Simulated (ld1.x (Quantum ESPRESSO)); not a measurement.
**Pseudopotential generation for V: TM, PBEsol**

Task: generate the file, and judge it by its errors in other configurations, its logarithmic derivatives, its ghosts and its cutoff.

Program: ld1.x (Quantum ESPRESSO) 7.5. Reference atom: PBEsol, scalar-relativistic, spherical and spin-unpolarised. All values are calculated.

**1. The atom and the settings**

Typed settings, in words:

```json
{
  "element": "vanadium (V, Z = 23)",
  "type": "norm-conserving Troullier–Martins (Kleinman–Bylander form)",
  "frozen core": "[Ar]",
  "valence charge": "5",
  "reference configuration": "3d3 4s2 4p0",
  "partial waves": "4s (bound): rc 2.35 bohr; 4p (bound, empty): rc 3.70 bohr; 3d (bound): rc 1.75 bohr",
  "local potential": "the d channel",
  "core correction": "a·sin(br)/r model core inside 1.60 bohr"
}
```

The outer shells as boxes (Hund's rule for the drawing; the calculation is spin-unpolarised):

```
[Ar] core
3d [↑ ][↑ ][↑ ][  ][  ]
4s [↑↓]
4p [  ][  ][  ]
```

An earlier all-electron run gives the scale for the radii.

All-electron outer shells of the reference configuration (PBEsol, scalar-relativistic, ld1.x):

| shell | level (eV) | outermost node (bohr) | outermost maximum (bohr) |
| --- | --- | --- | --- |
| 3s | -70.03 | 0.38 | 0.82 |
| 3p | -43.95 | 0.35 | 0.84 |
| 3d | -5.18 | – | 0.90 |
| 4s | -4.72 | 1.17 | 2.76 |
| 4p | -1.43 | 1.30 | 3.63 |

**2. Generating the potential**

V.in reads:

```
 &input
   title='V', zed=23., rel=1, dft='PBESOL', iswitch=3,
   config='[Ar] 3d3 4s2 4p0',
   nld=3, rlderiv=4.00, eminld=-2.0, emaxld=5.0, deld=0.02
 /
 &inputp
   pseudotype=2, tm=.true., lloc=2,
   nlcc=.true., rcore=1.60,
   file_pseudopw='V.UPF', file_wfcaegen='ae.wfc', file_wfcncgen='nc.wfc', file_beta='beta', file_chi='chi'
 /
3
4S  1  0   2.00   0.00  2.35  2.35  0.0
4P  2  1   0.00   0.00  3.70  3.70  0.0
3D  3  2   3.00   0.00  1.75  1.75  0.0
 &test
   configts(1)='3d3 4s2 4p0'
 /
```

Started as:

```
$ ld1.x < V.in > V.out
```

What the program wrote to V.out (without the banner and most projector matrices):

```text
     Program LD1 v.7.5
     --------------------------- All-electron run ----------------------------

     V
     scalar relativistic calculation

     atomic number is 23.00
     dft =PBESOL   lsd =0 sic =0 latt =0  beta=0.20 tr2=1.0E-14
     Exchange-correlation= PBESOL
                           (   1   4  10   8   0   0   0)
     mesh =1181 r(mesh) = 100.93793 a.u. xmin = -7.00 dx = 0.01250
     1 Ry =  13.60569312 eV, c = 137.03599908

     n l     nl                  e(Ry)          e(Ha)          e(eV)
     1 0     1S 1( 2.00)      -393.8337      -196.9169     -5358.3810
     2 0     2S 1( 2.00)       -44.2380       -22.1190      -601.8891
     2 1     2P 1( 6.00)       -36.9544       -18.4772      -502.7899
     3 0     3S 1( 2.00)        -5.1474        -2.5737       -70.0346
     3 1     3P 1( 6.00)        -3.2300        -1.6150       -43.9468
     3 2     3D 1( 3.00)        -0.3810        -0.1905        -5.1837
     4 0     4S 1( 2.00)        -0.3466        -0.1733        -4.7157
     4 1     4P 1( 0.00)        -0.1048        -0.0524        -1.4254

     final scf error:  4.9E-15 reached in  28 iterations

     Etot =   -1895.971570 Ry,    -947.985785 Ha,  -25796.007356 eV

     Ekin =    1913.287696 Ry,     956.643848 Ha,   26031.605244 eV
     Encl =   -4514.877961 Ry,   -2257.438980 Ha,  -61428.044020 eV
     Eh   =     793.754128 Ry,     396.877064 Ha,   10799.575083 eV
     Exc  =     -88.135434 Ry,     -44.067717 Ha,   -1199.143662 eV

     normalization and overlap integrals

     s(1S/1S) =  1.000000  <r> =   0.0665  <r2> =    0.0059  r(max) =   0.0435
     s(2S/2S) =  1.000000  <r> =   0.3085  <r2> =    0.1125  r(max) =   0.2565
     s(2P/2P) =  1.000000  <r> =   0.2743  <r2> =    0.0927  r(max) =   0.2074
     s(3S/3S) =  1.000000  <r> =   0.9493  <r2> =    1.0402  r(max) =   0.8204
     s(3P/3P) =  1.000000  <r> =   1.0173  <r2> =    1.2210  r(max) =   0.8411
     s(3D/3D) =  1.000000  <r> =   1.4493  <r2> =    2.8542  r(max) =   0.8954
     s(4S/4S) =  1.000000  <r> =   3.3373  <r2> =   12.8724  r(max) =   2.7580
     s(4P/4P) =  1.000000  <r> =   4.6680  <r2> =   25.8837  r(max) =   3.6310

     ------------------------ End of All-electron run ------------------------

     --------------------- Generating NC pseudopotential ---------------------

      Generating local pot.: lloc=2, matching radius rcloc =   1.7500

      Computing core charge for nlcc:

       r > 1.61 : true rho core
       r < 1.61 : rho core = a sin(br)/r    a=   2.81  b=   1.67

      Integrated core pseudo-charge :   3.51

      Wfc   4S  rcut= 2.374  Using Troullier-Martins method

      Wfc   4P  rcut= 3.723  Using Troullier-Martins method

     ------------------- End of pseudopotential generation -------------------

     [... the all-electron block is printed once more ...]


     Computing logarithmic derivative in   3.98794
     Computing logarithmic derivative in   3.98794
     Computing the partial wave expansion
     R is outside the sphere for l=    0 j= 0.00
     R is outside the sphere for l=    1 j= 0.00
       no projector for channel:   2

     ---------------------- Testing the pseudopotential ----------------------

     V
     scalar relativistic calculation

     atomic number is 23.00   valence charge is  5.00
     dft =PBESOL   lsd =0 sic =0 latt =0  beta=0.20 tr2=1.0E-14
     mesh =1181 r(mesh) = 100.93793 xmin = -7.00 dx = 0.01250

     n l     nl             e AE (Ry)        e PS (Ry)    De AE-PS (Ry)
     3 2     3D   1( 3.00)       -0.38100       -0.38100        0.00000
     1 0     4S   1( 2.00)       -0.34660       -0.34660        0.00000
     2 1     4P   1( 0.00)       -0.10476       -0.10476       -0.00000

     eps = 1.0E-14  iter = 16

     Etot =   -1895.971570 Ry,    -947.985785 Ha,  -25796.007356 eV
     Etotps =   -15.250297 Ry,      -7.625148 Ha,    -207.490857 eV

     Ekin =      22.062655 Ry,      11.031327 Ha,     300.177711 eV
     Encl =     -41.389955 Ry,     -20.694977 Ha,    -563.139021 eV
     Ehrt =      10.794955 Ry,       5.397477 Ha,     146.872842 eV
     Ecxc =      -7.391887 Ry,      -3.695943 Ha,    -100.571743 eV
     (Ecc =      -3.139740 Ry,      -1.569870 Ha,     -42.718332 eV)
     Epseu=       0.673935 Ry,       0.336968 Ha,       9.169353 eV

     ---------------------- End of pseudopotential test ----------------------
```

It took 1.7 s on 1 thread of Neoverse-V1, shared host. This counts the later configuration tests of the new file too.

Partial waves on a coarse radial grid (AE all-electron, PS pseudo):

```
r (bohr)   3d AE   3d PS
   0.185  0.1494  0.0363
   0.370  0.4568  0.2363
   0.555  0.6825  0.5620
   0.740  0.7911  0.8206
   0.925  0.8123  0.8979
   1.110  0.7832  0.8425
   1.295  0.7298  0.7502
   1.480  0.6670  0.6696
   1.665  0.6030  0.6030
   1.850  0.5419  0.5419
   2.035  0.4856  0.4856
   2.220  0.4346  0.4346
   2.405  0.3889  0.3889
   2.590  0.3479  0.3479
   2.775  0.3113  0.3113
   2.960  0.2784  0.2784
   3.145  0.2489  0.2489
   3.330  0.2224  0.2224
   3.515  0.1987  0.1987
   3.700  0.1774  0.1774
   3.885  0.1582  0.1582
   4.070  0.1411  0.1411
   4.255  0.1257  0.1257
   4.440  0.1119  0.1119
   4.625  0.0996  0.0996
   4.810  0.0886  0.0886
```

**3. Transferability test**

V.test.in reads:

```
 &input
   title='V', zed=23., rel=1, dft='PBESOL', iswitch=2,
   config='[Ar] 3d3 4s2 4p0'
 /
 &test
   file_pseudo='V.UPF', nconf=8,
   configts(1)='3d3 4s2 4p0',
   configts(2)='3d3 4s1 4p0',
   configts(3)='3d3 4s0 4p0',
   configts(4)='3d2 4s0 4p0',
   configts(5)='3d4 4s1 4p0',
   configts(6)='3d2 4s2 4p1',
   configts(7)='3d2 4s2 4p0',
   configts(8)='3d3.5 4s1.5 4p0'
 /
```

Started as:

```
$ ld1.x < V.test.in > V.test.out
```

V.test.out, the pseudopotential blocks, each with the warnings that came before it:

```text
     ---------------------- Testing the pseudopotential ----------------------

     V
     scalar relativistic calculation

     atomic number is 23.00   valence charge is  5.00
     dft =PBESOL   lsd =0 sic =0 latt =0  beta=0.20 tr2=1.0E-14
     mesh =1181 r(mesh) = 100.93793 xmin = -7.00 dx = 0.01250

     n l     nl             e AE (Ry)        e PS (Ry)    De AE-PS (Ry)
     3 2     3D   1( 3.00)       -0.38100       -0.38100        0.00000
     1 0     4S   1( 2.00)       -0.34660       -0.34660        0.00000
     2 1     4P   1( 0.00)       -0.10476       -0.10476        0.00000

     eps = 2.8E-15  iter = 17

     Etot =   -1895.971570 Ry,    -947.985785 Ha,  -25796.007356 eV
     Etotps =   -15.250297 Ry,      -7.625149 Ha,    -207.490862 eV

     Ekin =      22.062654 Ry,      11.031327 Ha,     300.177695 eV
     Encl =     -41.389954 Ry,     -20.694977 Ha,    -563.139009 eV
     Ehrt =      10.794955 Ry,       5.397477 Ha,     146.872841 eV
     Ecxc =      -7.391887 Ry,      -3.695943 Ha,    -100.571742 eV
     (Ecc =      -3.139740 Ry,      -1.569870 Ha,     -42.718332 eV)
     Epseu=       0.673935 Ry,       0.336968 Ha,       9.169353 eV

     ---------------------- End of pseudopotential test ----------------------

     ---------------------- Testing the pseudopotential ----------------------

     V
     [...]
     n l     nl             e AE (Ry)        e PS (Ry)    De AE-PS (Ry)
     3 2     3D   1( 3.00)       -0.93007       -0.92637       -0.00370
     1 0     4S   1( 1.00)       -0.80127       -0.80207        0.00080
     2 1     4P   1( 0.00)       -0.50029       -0.50114        0.00085

     eps = 3.6E-15  iter = 12

     Etot =   -1895.401986 Ry,    -947.700993 Ha,  -25788.257764 eV
     Etotps =   -14.680383 Ry,      -7.340192 Ha,    -199.736790 eV
     dEtot_ae =       0.569584 Ry
     dEtot_ps =       0.569914 Ry,   Delta E=      -0.000329 Ry

     [...]
     ---------------------- End of pseudopotential test ----------------------

     Warning: n=2, l=1 expected 0 nodes, found 1
     ---------------------- Testing the pseudopotential ----------------------

     V
     [...]
     n l     nl             e AE (Ry)        e PS (Ry)    De AE-PS (Ry)
     3 2     3D   1( 3.00)       -1.56314       -1.55888       -0.00426
     1 0     4S   1( 0.00)       -1.29150       -1.29665        0.00515  !
     2 1     4P   1( 0.00)       -0.93631       -1.04360        0.10729  !

     eps = 4.8E-17  iter =  9

     Etot =   -1894.358087 Ry,    -947.179044 Ha,  -25774.054802 eV
     Etotps =   -13.633959 Ry,      -6.816980 Ha,    -185.499468 eV
     dEtot_ae =       1.613483 Ry
     dEtot_ps =       1.616338 Ry,   Delta E=      -0.002855 Ry

     [...]
     ---------------------- End of pseudopotential test ----------------------

     Warning: n=1, l=0 expected 0 nodes, found 1
     ---------------------- Testing the pseudopotential ----------------------

     V
     [...]
     n l     nl             e AE (Ry)        e PS (Ry)    De AE-PS (Ry)
     3 2     3D   1( 2.00)       -2.71285       -2.76106        0.04821  !
     1 0     4S   1( 0.00)       -2.01921       -2.01921        0.00000
     2 1     4P   1( 0.00)       -1.58483       -1.58483        0.00000

     eps = 6.8E-15  iter =  8

     Etot =   -1892.237664 Ry,    -946.118832 Ha,  -25745.204971 eV
     Etotps =   -11.493778 Ry,      -5.746889 Ha,    -156.380814 eV
     dEtot_ae =       3.733906 Ry
     dEtot_ps =       3.756519 Ry,   Delta E=      -0.022613 Ry

     [...]
     ---------------------- End of pseudopotential test ----------------------

     ---------------------- Testing the pseudopotential ----------------------

     V
     [...]
     n l     nl             e AE (Ry)        e PS (Ry)    De AE-PS (Ry)
     3 2     3D   1( 4.00)       -0.17940       -0.17157       -0.00784  !
     1 0     4S   1( 1.00)       -0.28537       -0.29164        0.00627  !
     2 1     4P   1( 0.00)       -0.07520       -0.07920        0.00400

     eps = 9.1E-16  iter = 17

     Etot =   -1895.928879 Ry,    -947.964439 Ha,  -25795.426508 eV
     Etotps =   -15.198587 Ry,      -7.599294 Ha,    -206.787314 eV
     dEtot_ae =       0.042692 Ry
     dEtot_ps =       0.051710 Ry,   Delta E=      -0.009018 Ry

     [...]
     ---------------------- End of pseudopotential test ----------------------

     BEWARE! Errors in PS-KS equations
     Warning: n=3, l=2 expected 0 nodes, found 1
     ---------------------- Testing the pseudopotential ----------------------

     V
     [...]
     n l     nl             e AE (Ry)        e PS (Ry)    De AE-PS (Ry)
     3 2     3D   1( 2.00)       -0.78132       -0.00000       -0.78132  !
     1 0     4S   1( 2.00)       -0.48245       -0.00008       -0.48237  !
     2 1     4P   1( 1.00)       -0.19014       -0.00000       -0.19014  !

     eps = 4.5E-15  iter = 64

     Etot =   -1895.545078 Ry,    -947.772539 Ha,  -25790.204636 eV
     Etotps =    -4.066871 Ry,      -2.033436 Ha,     -55.332599 eV
     dEtot_ae =       0.426492 Ry
     dEtot_ps =      11.183426 Ry,   Delta E=     -10.756934 Ry

     [...]
     ---------------------- End of pseudopotential test ----------------------

     ---------------------- Testing the pseudopotential ----------------------

     V
     [...]
     n l     nl             e AE (Ry)        e PS (Ry)    De AE-PS (Ry)
     3 2     3D   1( 2.00)       -1.28108       -1.31061        0.02954  !
     1 0     4S   1( 2.00)       -0.92104       -0.91813       -0.00291
     2 1     4P   1( 0.00)       -0.58508       -0.75467        0.16960  !

     eps = 8.8E-15  iter = 13

     Etot =   -1895.163386 Ry,    -947.581693 Ha,  -25785.011448 eV
     Etotps =   -14.428549 Ry,      -7.214274 Ha,    -196.310408 eV
     dEtot_ae =       0.808184 Ry
     dEtot_ps =       0.821748 Ry,   Delta E=      -0.013564 Ry

     [...]
     ---------------------- End of pseudopotential test ----------------------

     ---------------------- Testing the pseudopotential ----------------------

     V
     [...]
     n l     nl             e AE (Ry)        e PS (Ry)    De AE-PS (Ry)
     3 2     3D   1( 3.50)       -0.26637       -0.25893       -0.00745  !
     1 0     4S   1( 1.50)       -0.31267       -0.31511        0.00244
     2 1     4P   1( 0.00)       -0.08798       -0.08968        0.00169

     eps = 6.3E-15  iter = 13

     Etot =   -1895.967749 Ry,    -947.983874 Ha,  -25795.955359 eV
     Etotps =   -15.243691 Ry,      -7.621846 Ha,    -207.400982 eV
     dEtot_ae =       0.003822 Ry
     dEtot_ps =       0.006606 Ry,   Delta E=      -0.002784 Ry

     [...]
     ---------------------- End of pseudopotential test ----------------------
```

1 test gave no usable energy difference (3d2 4s2 4p1).

The tests as a table, with energies relative to 3d3 4s2 4p0. A star marks tests that logged a warning.

| valence configuration | charge | ΔE all-electron (eV) | error AE − PS (meV) |
| --- | --- | --- | --- |
| 3d3 4s1 4p0 | +1 | 7.750 | -4.5 |
| 3d3 4s0 4p0 * | +2 | 21.953 | -39 |
| 3d2 4s0 4p0 * | +3 | 50.802 | -308 |
| 3d4 4s1 4p0 | 0 | 0.581 | -123 |
| 3d2 4s2 4p0 | +1 | 10.996 | -185 |
| 3d3.5 4s1.5 4p0 | 0 | 0.052 | -38 |

**4. Scattering by logarithmic derivatives**

Taken from the files of the generation run. The phase is arctan(r·u′/u) with u = r·R, unwrapped, with energies in Ry. A pole is an energy at which the radial function vanishes at the test radius. The pseudo phase is shifted by a multiple of π to meet the all-electron one at the reference energy. Levels narrower than the energy grid can be missing from the poles. The last column is the largest difference on the grid between −1 and +1 Ry.

| channel | radius (bohr) | reference (Ry) | poles AE | poles PS | window around the reference with phases within 0.05 rad (Ry) | largest difference near zero (rad) |
| --- | --- | --- | --- | --- | --- | --- |
| s | 3.99 | -0.35 | 0.07, 3.19 | 0.07, 2.34, 4.74 | below 0.9 | 0.052 |
| p | 3.99 | -0.10 | 0.60, 3.80 | 0.59, 3.34 | below 1.4 | 0.009 |
| d | 3.99 | -0.38 | -0.35, 1.58, 4.79 | -0.35, 1.65 | below 0.5 | 0.061 |

Phases (rad) along the scan:

```
E (Ry)    d AE    d PS    s AE    s PS
 -2.00   1.394   1.394   1.368   1.368
 -1.52   1.368   1.368   1.323   1.323
 -1.04   1.325   1.325   1.220   1.220
 -0.56   1.188   1.188   0.567   0.565
 -0.08  -1.923  -1.921  -1.469  -1.470
  0.40  -2.580  -2.550  -1.698  -1.705
  0.88  -4.341  -4.314  -1.897  -1.948
  1.36  -4.649  -4.635  -2.802  -3.659
  1.84  -4.772  -4.754  -4.343  -4.543
  2.32  -4.899  -4.859  -4.579  -4.708
  2.80  -5.313  -5.082  -4.667  -4.860
  3.28  -7.365  -6.742  -4.721  -6.417
  3.76  -7.700  -7.609  -4.769  -7.689
  4.24  -7.794  -7.750  -4.827  -7.799
  4.72  -7.847  -7.813  -4.932  -7.852
```

**5. Plane-wave convergence, by spherical Bessel functions**

This step uses the generator's waves and projectors in a separate script. Basis: spherical Bessel functions vanishing at 20 bohr, q² up to the cutoff; potential fixed at the reference.

All-electron valence levels (Ry): 4s -0.3466, 4p -0.1048, 3d -0.3810. The lowest levels of each channel (Ry) by cutoff; the last column sums, over occupied levels, occupation times the distance from the level at 400 Ry. A positive value at high cutoff is not a bound level.

```
cutoff (Ry)      s #1     s #2     p #1     p #2     d #1    f #1  Σ f·Δε (mRy)
          8   -3.6715  -0.3438  -0.1047   0.0451   0.0461  0.1074        1286.8
         12   -6.5794  -0.3456  -0.1048   0.0449   0.0443  0.1074        1278.0
         21   -9.5295  -0.3465  -1.9474  -0.1047   0.0322  0.1074        1239.6
         30  -10.3904  -0.3466  -3.1556  -0.1047  -0.0497  0.1074         993.9
         45  -10.8370  -0.3466  -3.8307  -0.1047  -0.2983  0.1074         248.2
         55  -10.8756  -0.3466  -3.9253  -0.1047  -0.3628  0.1074          54.5
         70  -10.8775  -0.3466  -3.9559  -0.1047  -0.3797  0.1074           4.0
         80  -10.8781  -0.3466  -3.9569  -0.1047  -0.3807  0.1074           0.9
        100  -10.8796  -0.3466  -3.9573  -0.1047  -0.3809  0.1074           0.4
        400  -10.8801  -0.3466  -3.9580  -0.1047  -0.3810  0.1074           0.0
```

The sum stays within 10 mRy from 70 Ry and within 1 mRy from 80 Ry. The sum leaves out empty levels, which can need more. Ghost test: ghost states, bound below the all-electron valence or empty levels of the same l: s at -148.0 eV, p at -53.9 eV.

**6. Outcome**

```
                                                quantity                                                                        value
               cutoffs for 10 and 1 mRy, occupied levels                                                              70 Ry and 80 Ry
                                            bound ghosts                                              s at -148.03 eV, p at -53.85 eV
                            largest test error (AE − PS)  -308 meV, for 3d2 4s0 4p0 (one of 3 tests with a warning) (1 test unsolved)
largest phase difference near zero energy, channels read                                                                    0.061 rad
```

What this shows: It has a bound ghost (s, p), a state that the atom doesn't have, and that rules the file out. The worst unpolarised test, 3d2 4s0 4p0, is off by 308 meV on 50.8 eV; by total energies transferability rates as poor. That test lies far up in energy; among those under 40 eV, nearer to bonding, the largest error is 185 meV. Of the tests 1 gave no usable energy difference, which is a warning in itself. The potential is of middling hardness: the looser tolerance needs 70 Ry. The slowest occupied level is 3d: taken alone it needs 80 Ry to come within 1 mRy, against 15 Ry for 4s. Of the channels read, d scatters worst near zero energy, by up to 0.06 rad. These are tests on the free atom; a crystal test is still owed.
